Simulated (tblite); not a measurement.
# C6H7NSi2: the cost of one run

Programs: tblite 0.8.0 and PySCF 2.14.0, with density-fitted response routines of our own. Each step states its level of theory. These are calculated values for one molecule in the gas phase, unless marked as measured. Atoms count from 0, in the outputs and in this text.

## Step 1: The molecule as given

16 atoms, charge 0, multiplicity 1; geometry from: force field or distance geometry start.

Bonds of the start (Å): C0–C1 1.22, C1–C2 1.40, C2–C3 1.22, C3–Si4 1.80, Si4–C5 1.80, C5–C6 1.20, Si4–Si7 2.24, Si7–N8 1.77, C0–H9 1.05, Si4–H10 1.47, C6–H11 1.08, Si7–H12 1.48, Si7–H13 1.46, N8–H14 1.04, N8–H15 1.04.

## Step 2: Optimising the geometry with GFN2-xTB

The job: settings as JSON, then the geometry in Å.

```
{"job": {"kind": "relax", "xc": "GFN2-xTB", "basis": "xTB"}, "charge": 0, "multiplicity": 1}
C      4.985900    -0.415900     0.722600
C      3.788000    -0.430400     0.467300
C      2.419900    -0.450900     0.173900
C      1.234300    -0.442000    -0.108100
Si    -0.532800    -0.449200    -0.466300
C     -1.329300    -2.002200    -0.016700
C     -1.839000    -3.042500     0.303400
Si    -1.483000     1.232000     0.674800
N     -2.272300     2.374700    -0.423900
H      6.008900    -0.404200     0.959500
H     -0.689800    -0.251800    -1.914700
H     -2.307800    -3.974400     0.594800
H     -0.477500     1.920700     1.518900
H     -2.420700     0.603400     1.607200
H     -1.794200     3.296100    -0.530300
H     -3.298200     2.445700    -0.306400
```

Run with:

```
OMP_NUM_THREADS=1 python probes_run.py task.json out
```

One launch serves the whole session: the jobs run in the order shown.

**Question.** How long does this first job take on 1 thread of Arm Neoverse N1, shared host, and how much memory does it need?

About 1.3 s, with a peak of 0.18 GiB.
